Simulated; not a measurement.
Debugging vertical spin-state energies of GeH5IOSi, SMILES O[SiH]([GeH3])I (unnamed code through its Python package).

Input file `geh5iosi.xyz`:
```text
9

O    -1.26610    1.01290    1.13430
Si   -0.67410    0.38760   -0.32210
Ge    1.32180   -0.62570    0.12610
I    -2.16100   -1.27190   -1.23030
H    -2.14650    1.50250    0.82010
H    -0.46610    1.47540   -1.31140
H     2.36800    0.42530    0.71430
H     1.97250   -1.21450   -1.17110
H     1.14000   -1.73780    1.22290
```

`geh5iosi_spin.py`:
```python
"""Gap between spin states of GeH5IOSi at one geometry."""

from dataclasses import dataclass

import dft as az


@dataclass(frozen=True)
class Options:
    basis: str = "def2-SVPD"
    functional: str = "cam_b3lyp"


opts = Options()

geometry = az.Crystal.molecule_from_extxyz("geh5iosi.xyz")

model = (
    geometry.calculation()
    .basis(gaussian=opts.basis)
    .functional(opts.functional)
)
found = {}
for unpaired in [0, 2]:
    rep = model.spin("collinear", total=unpaired).run(threads=1).report
    s = unpaired / 2
    found[unpaired] = rep["energy_ev"]
    print(f"2S+1 = {unpaired + 1}: E = {found[unpaired]:.5f} eV, <S^2> = {abs(rep['mean_field']['state']['spin_squared']):.3f} (pure state {s * (s + 1):.2f})")
lowest = min(found, key=found.get)
for unpaired, e in found.items():
    print(f"multiplicity {unpaired + 1}: {23.060548 * (e - found[lowest]):.1f} kcal/mol above the lowest")
```

```console
$ python geh5iosi_spin.py
Traceback (most recent call last):
  File "geh5iosi_spin.py", line 27, in <module>
    found[unpaired] = rep["energy_ev"]
                      ~~~^^^^^^^^^^^^^
KeyError: 'energy_ev'
$ echo $?
1
```

What is wrong, and how is it mended?

The fault: the report has no such key (the free energy stands under free_energy_ev). The correction:

```diff
--- before
+++ after
@@ -26,3 +26,3 @@
     s = unpaired / 2
-    found[unpaired] = rep["energy_ev"]
+    found[unpaired] = rep["free_energy_ev"]
     print(f"2S+1 = {unpaired + 1}: E = {found[unpaired]:.5f} eV, <S^2> = {abs(rep['mean_field']['state']['spin_squared']):.3f} (pure state {s * (s + 1):.2f})")
```

The mended script runs so:

```console
$ python geh5iosi_spin.py
2S+1 = 1: E = -74618.76645 eV, <S^2> = 0.000 (pure state 0.00)
2S+1 = 3: E = -74613.25177 eV, <S^2> = 2.008 (pure state 2.00)
multiplicity 1: 0.0 kcal/mol above the lowest
multiplicity 3: 127.2 kcal/mol above the lowest
```

Reading the output:
- Total energies depend on the basis set; only differences at equal settings carry meaning.
- The geometry is a force-field or estimated start, not a minimum of this method, and the basis set is short of its limit. All parts are taken at fixed geometry, without zero-point energy.
- def2 sets replace the cores of elements past krypton by effective core potentials.
- Spin-orbit coupling, which mixes and shifts the spin states of heavy atoms, is left out.
- Timing: 2.3 min on 1 thread of AMD EPYC 7R43 64-Core Processor (Zen 3) (shared host), peak memory 0.95 GiB.
